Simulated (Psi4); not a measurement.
# GeH3O2F (SMILES [OH][GeH]([OH])[F]): r2SCAN/def2-SVP

What is the vertical singlet–triplet gap of GeH3O2F at r2SCAN/def2-SVP? 

The results are computed with Psi4 1.11.

## (1) The structure to begin with

GeH3O2F has 7 atoms, charge 0, and is taken as a singlet. As SMILES, `[OH][GeH]([OH])[F]`. Geometry: relaxed at PBE0-D4/def2-TZVP. This is one conformer, not always the lowest.

Bond lengths: O1–Ge2 1.758 Å, Ge2–O3 1.748 Å, Ge2–F4 1.736 Å, O1–H5 0.961 Å, Ge2–H6 1.522 Å, O3–H7 0.961 Å. Angles: O1–Ge2–O3 108.4°, O1–Ge2–F4 104.7°, O3–Ge2–F4 110.1°, O1–Ge2–H6 116.0°, O3–Ge2–H6 108.9°, F4–Ge2–H6 108.5°, Ge2–O1–H5 112.4°, Ge2–O3–H7 112.8°.

## (2) The energy at r2SCAN/def2-SVP

job.py

```python
import psi4

psi4.set_memory('2200 MB')
psi4.set_num_threads(1)
psi4.core.set_output_file('psi4.out', False)

molecule = psi4.geometry("""
0 1
O     -0.66688435     2.15485470    -1.62384166
Ge    -0.20314556    -0.05064466     0.81711758
O      2.86898220    -1.23966034     0.58127976
F     -2.38162183    -2.42735321     0.21391700
H     -2.28505683     1.96871668    -2.42621937
H     -0.62625524     0.91802895     3.49126902
H      3.40982182    -1.45263247    -1.13969383
units au
symmetry c1
""")

psi4.set_options({
    'reference': 'rks',
    'puream': True,
    'e_convergence': 1e-09,
    'd_convergence': 1e-08,
    'scf_type': 'pk',
    'dft_radial_points': 99,
    'dft_spherical_points': 590,
})

e_tot, wfn = psi4.energy("r2scan/def2-SVP", molecule=molecule, return_wfn=True)
psi4.oeprop(wfn, "DIPOLE", "MAYER_INDICES", "WIBERG_LOWDIN_INDICES")
print(f'total energy {e_tot:.8f} hartree = {e_tot * 27.211386:.5f} eV')
```

On the command line:

```sh
$ python job.py
```

psi4.out:

```text
[...]
  Running in c1 symmetry.
[...]
  Nuclear repulsion =  327.327915151877448
[...]
  Multiplicity = 1
[...]
  Nalpha       = 30
  Nbeta        = 30
[...]
    Number of basis functions: 89
[...]
   @RKS iter   1: -2327.26510390472549   -2.07301e+00   2.75250e-02 ADIIS/DIIS
[...]
   @RKS iter  12: -2328.60277156369284    9.09495e-13   3.95575e-09 DIIS
[...]
    Orbital Energies [Eh]
    ---------------------
    Doubly Occupied:
       1A   -398.158703     2A    -49.619768     3A    -44.121912
       4A    -44.121222     5A    -44.120719     6A    -24.465466
       7A    -18.974377     8A    -18.973945     9A     -6.210997
      10A     -4.366500    11A     -4.364575    12A     -4.361880
      13A     -1.193918    14A     -1.184461    15A     -1.177265
      16A     -1.174610    17A     -1.174299    18A     -1.075167
      19A     -0.957018    20A     -0.937337    21A     -0.552090
      22A     -0.474600    23A     -0.441067    24A     -0.396865
      25A     -0.369566    26A     -0.350842    27A     -0.333031
      28A     -0.317841    29A     -0.296296    30A     -0.288044
[...]
  @RKS Final Energy: -2328.60277156369284
   => Energetics <=
    Nuclear Repulsion Energy =            327.3279151518774484
    One-Electron Energy =               -3895.3008213925422751
    Two-Electron Energy =                1347.2056583017854337
    DFT Exchange-Correlation Energy =    -107.8355236248135753
    Empirical Dispersion Energy =           0.0000000000000000
    VV10 Nonlocal Energy =                  0.0000000000000000
    Total Energy =                      -2328.6027715636928406
[...]
 Multipole Moments:
 ------------------------------------------------------------------------------------
     Multipole            Electronic (a.u.)      Nuclear  (a.u.)        Total (a.u.)
 ------------------------------------------------------------------------------------
 L = 1.  Multiply by 2.5417464519 to convert [e a0] to [Debye]
 Dipole X            :         -1.8606847            1.6887256           -0.1719591
 Dipole Y            :         -0.8080645            1.1295519            0.3214875
 Dipole Z            :          2.4131131           -2.7204787           -0.3073656
 Magnitude           :                                                    0.4768624
[...]
```

On the terminal:

```text
total energy -2328.60277156 hartree = -63364.50886 eV
```

Wall time 21 s (1 thread of Intel Xeon 6975P-C (Granite Rapids), shared host); peak memory 1.3 GiB.

## (3) The triplet: energy and forces at U-r2SCAN/def2-SVP

job.in

```
memory 2.2 GB

molecule {
  0 3
  O     -0.352900     1.140300    -0.859300
  Ge    -0.107500    -0.026800     0.432400
  O      1.518200    -0.656000     0.307600
  F     -1.260300    -1.284500     0.113200
  H     -1.209200     1.041800    -1.283900
  H     -0.331400     0.485800     1.847500
  H      1.804400    -0.768700    -0.603100
  symmetry c1
}

set basis def2-SVP
set reference uks
set puream true
set e_convergence 1e-09
set d_convergence 1e-08
set scf_type pk
set dft_radial_points 99
set dft_spherical_points 590
set maxiter 100

gradient("r2scan")
print_variables()
```

On the command line:

```sh
$ psi4 -i job.in -o job.out -n 1
```

job.out:

```text
[...]
  Running in c1 symmetry.
[...]
  Nuclear repulsion =  327.327915065786726
[...]
  Multiplicity = 3
[...]
  Nalpha       = 31
  Nbeta        = 29
[...]
    Number of basis functions: 89
[...]
   @UKS iter   1: -2326.91142652239114   -1.71933e+00   2.78718e-02 ADIIS/DIIS
[...]
   @UKS iter  24: -2328.33748519057463   -1.81899e-12   8.72820e-09 DIIS
[...]
   @S^2 Observed:                2.008555660E+00
[...]
  @UKS Final Energy: -2328.33748519057463
   => Energetics <=
    Nuclear Repulsion Energy =            327.3279150657867262
    One-Electron Energy =               -3894.1555574943704414
    Two-Electron Energy =                1346.2397592318093302
    DFT Exchange-Correlation Energy =    -107.7496019938002263
    Empirical Dispersion Energy =           0.0000000000000000
    VV10 Nonlocal Energy =                  0.0000000000000000
    Total Energy =                      -2328.3374851905746254
  UHF NO Occupations:
  HONO-2 :   29  A 1.9975880
  HONO-1 :   30  A 1.0000000
[...]
 Multipole Moments:
 ------------------------------------------------------------------------------------
     Multipole            Electronic (a.u.)      Nuclear  (a.u.)        Total (a.u.)
 ------------------------------------------------------------------------------------
 L = 1.  Multiply by 2.5417464519 to convert [e a0] to [Debye]
 Dipole X            :         -1.4272443            1.6887256            0.2614813
 Dipole Y            :         -0.8362304            1.1295519            0.2933216
 Dipole Z            :          2.4825558           -2.7204787           -0.2379228
 Magnitude           :                                                    0.4593662
[...]
  -Total Gradient:
     Atom            X                  Y                   Z
    ------   -----------------  -----------------  -----------------
       1       -0.040368178843    -0.067786788050     0.031306710314
       2        0.012879923877     0.024818371186    -0.015931662584
       3       -0.044374841244     0.024088998754    -0.019865405373
       4        0.012859006890     0.019541883657    -0.005523066444
       5        0.057930418087     0.004168238065     0.037214955988
       6        0.005325690914    -0.005866945086    -0.043325798586
       7       -0.004343141906     0.001263072833     0.016221855763
[...]
```

Run time: 58 s. Hardware: 1 thread of Intel Xeon 6975P-C (Granite Rapids), shared host; peak memory 1.3 GiB.

## (4) Summary of results

Level: r2SCAN/def2-SVP.

| quantity | value |
| --- | --- |
| singlet: total energy | -2328.60277 Eh |
| singlet: dipole moment | 1.21 D |
| singlet: HOMO energy | -7.84 eV |
| singlet: LUMO energy | -0.08 eV |
| singlet: HOMO–LUMO gap | 7.75 eV |
| triplet: total energy | -2328.33749 Eh |
| triplet: dipole moment | 1.17 D |
| triplet: HOMO energy (highest over α and β) | -1.48 eV |
| triplet: ⟨S²⟩ | 2.009 |
| triplet: largest force on an atom | 4.365 eV/Å |
| vertical energy of the triplet above the singlet | 7.219 eV |

In words: At this shape the triplet lies 7.22 eV (166 kcal/mol) above the singlet.
